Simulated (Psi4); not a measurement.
# InCl2F (SMILES [F][In]([Cl])[Cl]): PBE/def2-SVP (core potential)

What is the vertical ionisation energy of InCl2F at PBE/def2-SVP (core potential)? 

The results are computed with Psi4 1.11.

22 further runs of the same task are left out: 19 that didn't finish, 3 set aside as unsound or not needed.

## (1) The system as given

InCl2F has 4 atoms, charge 0, and is taken as a singlet. SMILES: `[F][In]([Cl])[Cl]`. The shape is that of a PBE0-D4/def2-TZVP optimisation.

Bond lengths: F1–In2 1.926 Å, In2–Cl3 2.285 Å, In2–Cl4 2.285 Å. Angles: F1–In2–Cl3 117.6°, F1–In2–Cl4 117.6°, Cl3–In2–Cl4 124.8°.

## (2) A single-point energy at PBE/def2-SVP (core potential)

cl2fin.py

```python
import psi4

psi4.set_memory('2200 MB')
psi4.set_num_threads(1)
psi4.set_output_file('cl2fin.out', False)

mol = psi4.geometry("""
0 1
F      0.230900     0.992100     1.678900
In     0.019100     0.009200     0.035600
Cl     1.200200    -1.933300    -0.195800
Cl    -1.394700     0.871700    -1.539000
symmetry c1
""")

psi4.set_options({
    'reference': 'rks',
    'puream': True,
    'e_convergence': 1e-09,
    'd_convergence': 1e-08,
    'scf_type': 'pk',
    'dft_radial_points': 99,
    'dft_spherical_points': 590,
})

E = psi4.energy('pbe/def2-SVP')
print('E =', round(E, 9))
for k, v in sorted(psi4.core.scalar_variables().items()):
    print(f'{k:45s} {v:18.10f}')
```

Run with:

```sh
$ python cl2fin.py
```

cl2fin.out (excerpt; [...] marks lines left out):

```text
[...]
    !!!  WARNING: ECP capability is in beta. Please check occupations closely.  !!!
[...]
  Running in c1 symmetry.
[...]
  Nuclear repulsion =  299.904224814640884
[...]
  Multiplicity = 1
[...]
  Nalpha       = 32
  Nbeta        = 32
[...]
    Number of basis functions: 76
[...]
   @RKS iter   1: -1209.52157587497550   -9.01322e-01   7.55769e-03 ADIIS/DIIS
[...]
   @RKS iter  12: -1209.65214428074250   -4.54747e-12   4.36494e-09 DIIS
[...]
    Orbital Energies [Eh]
    ---------------------
    Doubly Occupied:
       1A   -100.653922     2A   -100.653912     3A    -24.228161
       4A     -9.188880     5A     -9.188870     6A     -7.017996
       7A     -7.017985     8A     -7.010112     9A     -7.010101
      10A     -7.009300    11A     -7.009289    12A     -4.544158
      13A     -2.991493    14A     -2.984472    15A     -2.981973
      16A     -1.008360    17A     -0.790310    18A     -0.785091
      19A     -0.754636    20A     -0.752236    21A     -0.745376
      22A     -0.718810    23A     -0.713338    24A     -0.427508
      25A     -0.354158    26A     -0.352920    27A     -0.327847
      28A     -0.311462    29A     -0.304685    30A     -0.296941
      31A     -0.296720    32A     -0.292991
[...]
  @RKS Final Energy: -1209.65214428074250
   => Energetics <=
    Nuclear Repulsion Energy =            299.9042248146408838
    One-Electron Energy =               -2342.8745756674625227
    Two-Electron Energy =                 916.6117107663363868
    DFT Exchange-Correlation Energy =     -83.2935041942574799
    Empirical Dispersion Energy =           0.0000000000000000
    VV10 Nonlocal Energy =                  0.0000000000000000
    Total Energy =                      -1209.6521442807425046
[...]
 Multipole Moments:
 ------------------------------------------------------------------------------------
     Multipole            Electronic (a.u.)      Nuclear  (a.u.)        Total (a.u.)
 ------------------------------------------------------------------------------------
 L = 1.  Multiply by 2.5417464519 to convert [e a0] to [Debye]
 Dipole X            :          1.3956094           -1.4328123           -0.0372029
 Dipole Y            :          6.4776644           -6.6504950           -0.1728306
 Dipole Z            :         10.8343036          -11.1229823           -0.2886787
 Magnitude           :                                                    0.3385112
[...]
```

The script printed:

```text
E = -1209.652144281
CURRENT ENERGY                                  -1209.6521442807
CURRENT REFERENCE ENERGY                        -1209.6521442807
DD SOLVATION ENERGY                                 0.0000000000
DFT FUNCTIONAL TOTAL ENERGY                     -1209.6521442807
DFT TOTAL ENERGY                                -1209.6521442807
DFT VV10 ENERGY                                     0.0000000000
DFT XC ENERGY                                     -83.2935041943
GRID ELECTRONS ALPHA                               32.0000011882
GRID ELECTRONS BETA                                32.0000011882
GRID ELECTRONS TOTAL                               64.0000023765
NUCLEAR REPULSION ENERGY                          299.9042248146
ONE-ELECTRON ENERGY                             -2342.8745756675
PCM POLARIZATION ENERGY                             0.0000000000
PE ENERGY                                           0.0000000000
SCF ITERATION ENERGY                            -1209.6521442807
SCF ITERATIONS                                     12.0000000000
SCF TOTAL ENERGY                                -1209.6521442807
TWO-ELECTRON ENERGY                               916.6117107663
XC GRID RADIAL POINTS                              99.0000000000
XC GRID SPHERICAL POINTS                          590.0000000000
XC GRID TOTAL POINTS                           221547.0000000000
```

Run time: 6.3 s. Hardware: 1 thread of Intel Xeon 6975P-C (Granite Rapids), shared host; peak memory 0.61 GiB.

## (3) The doublet cation: energy and gradient at UPBE/def2-SVP (core potential)

cl2fin.in

```
memory 2200 MB

molecule {
  1 2
  F      0.230900     0.992100     1.678900
  In     0.019100     0.009200     0.035600
  Cl     1.200200    -1.933300    -0.195800
  Cl    -1.394700     0.871700    -1.539000
  units angstrom
  symmetry c1
}

set {
  basis def2-SVP
  reference uks
  puream true
  e_convergence 1e-09
  d_convergence 1e-08
  scf_type pk
  dft_radial_points 99
  dft_spherical_points 590
  maxiter 100
}

e_tot, wfn = gradient('pbe', return_wfn=True)
oeprop(wfn, 'LOWDIN_CHARGES', 'QUADRUPOLE', 'WIBERG_LOWDIN_INDICES', title='PBE')
print_variables()
```

Run with:

```sh
$ psi4 -n 1 cl2fin.in cl2fin.out
```

cl2fin.out (excerpt; [...] marks lines left out):

```text
[...]
    !!!  WARNING: ECP capability is in beta. Please check occupations closely.  !!!
[...]
  Running in c1 symmetry.
[...]
  Nuclear repulsion =  299.904224814640884
[...]
  Multiplicity = 2
[...]
  Nalpha       = 32
  Nbeta        = 31
[...]
    Number of basis functions: 76
[...]
   @UKS iter   1: -1209.11669911036483   -4.96445e-01   7.00702e-03 DIIS/ADIIS
[...]
   @UKS iter  46: -1209.24259285378275   -2.95586e-12   5.17248e-09 DIIS
[...]
   @S^2 Observed:                7.515057808E-01
[...]
  @UKS Final Energy: -1209.24259285378275
   => Energetics <=
    Nuclear Repulsion Energy =            299.9042248146408838
    One-Electron Energy =               -2327.4272647032321402
    Two-Electron Energy =                 901.2041488948650567
    DFT Exchange-Correlation Energy =     -82.9237018600566245
    Empirical Dispersion Energy =           0.0000000000000000
    VV10 Nonlocal Energy =                  0.0000000000000000
    Total Energy =                      -1209.2425928537827531
[...]
  -Total Gradient:
     Atom            X                  Y                   Z
    ------   -----------------  -----------------  -----------------
       1       -0.002317080552    -0.010757036053    -0.017984347029
       2       -0.000904633316    -0.004237717120    -0.007070471749
       3       -0.014739462277     0.025160711952     0.004050309710
       4        0.017956617485    -0.010187111468     0.020969164904
[...]
 Multipole Moments:
 ------------------------------------------------------------------------------------
     Multipole            Electronic (a.u.)      Nuclear  (a.u.)        Total (a.u.)
 ------------------------------------------------------------------------------------
 L = 1.  Multiply by 2.5417464519 to convert [e a0] to [Debye]
 Dipole X            :          1.3315726           -1.4328123           -0.1012397
 Dipole Y            :          6.1809850           -6.6504950           -0.4695099
 Dipole Z            :         10.3379733          -11.1229823           -0.7850089
 Magnitude           :                                                    0.9202870
 L = 2.  Multiply by 1.3450342976 to convert [e a0^2] to [Debye ang]
 Quadrupole XX       :       -238.8433996          207.2722481          -31.5711515
 Quadrupole XY       :        204.7069502         -207.5578498           -2.8508996
[...]
```

Run time: 23 s. Hardware: 1 thread of Intel Xeon 6975P-C (Granite Rapids), shared host; peak memory 0.61 GiB.

## (4) Summary of results

Level: PBE/def2-SVP (core potential).

| quantity | value |
| --- | --- |
| singlet InCl2F: total energy | -1209.65214 Eh |
| singlet InCl2F: dipole moment | 0.86 D |
| singlet InCl2F: HOMO energy | -7.97 eV |
| singlet InCl2F: LUMO energy | -3.72 eV |
| singlet InCl2F: HOMO–LUMO gap | 4.25 eV |
| doublet cation: total energy | -1209.24259 Eh |
| doublet cation: HOMO energy (highest over α and β) | -14.33 eV |
| doublet cation: LUMO energy (lowest over α and β) | -14.26 eV |
| doublet cation: ⟨S²⟩ | 0.752 |
| doublet cation: largest force on an atom | 1.514 eV/Å |
| vertical ionisation energy (to the doublet cation) | 11.144 eV |

What this shows: Removing an electron at fixed nuclei costs 11.14 eV (1075 kJ/mol). −ε(HOMO) before ionisation, 7.97 eV, is 3.17 eV below this ionisation energy.
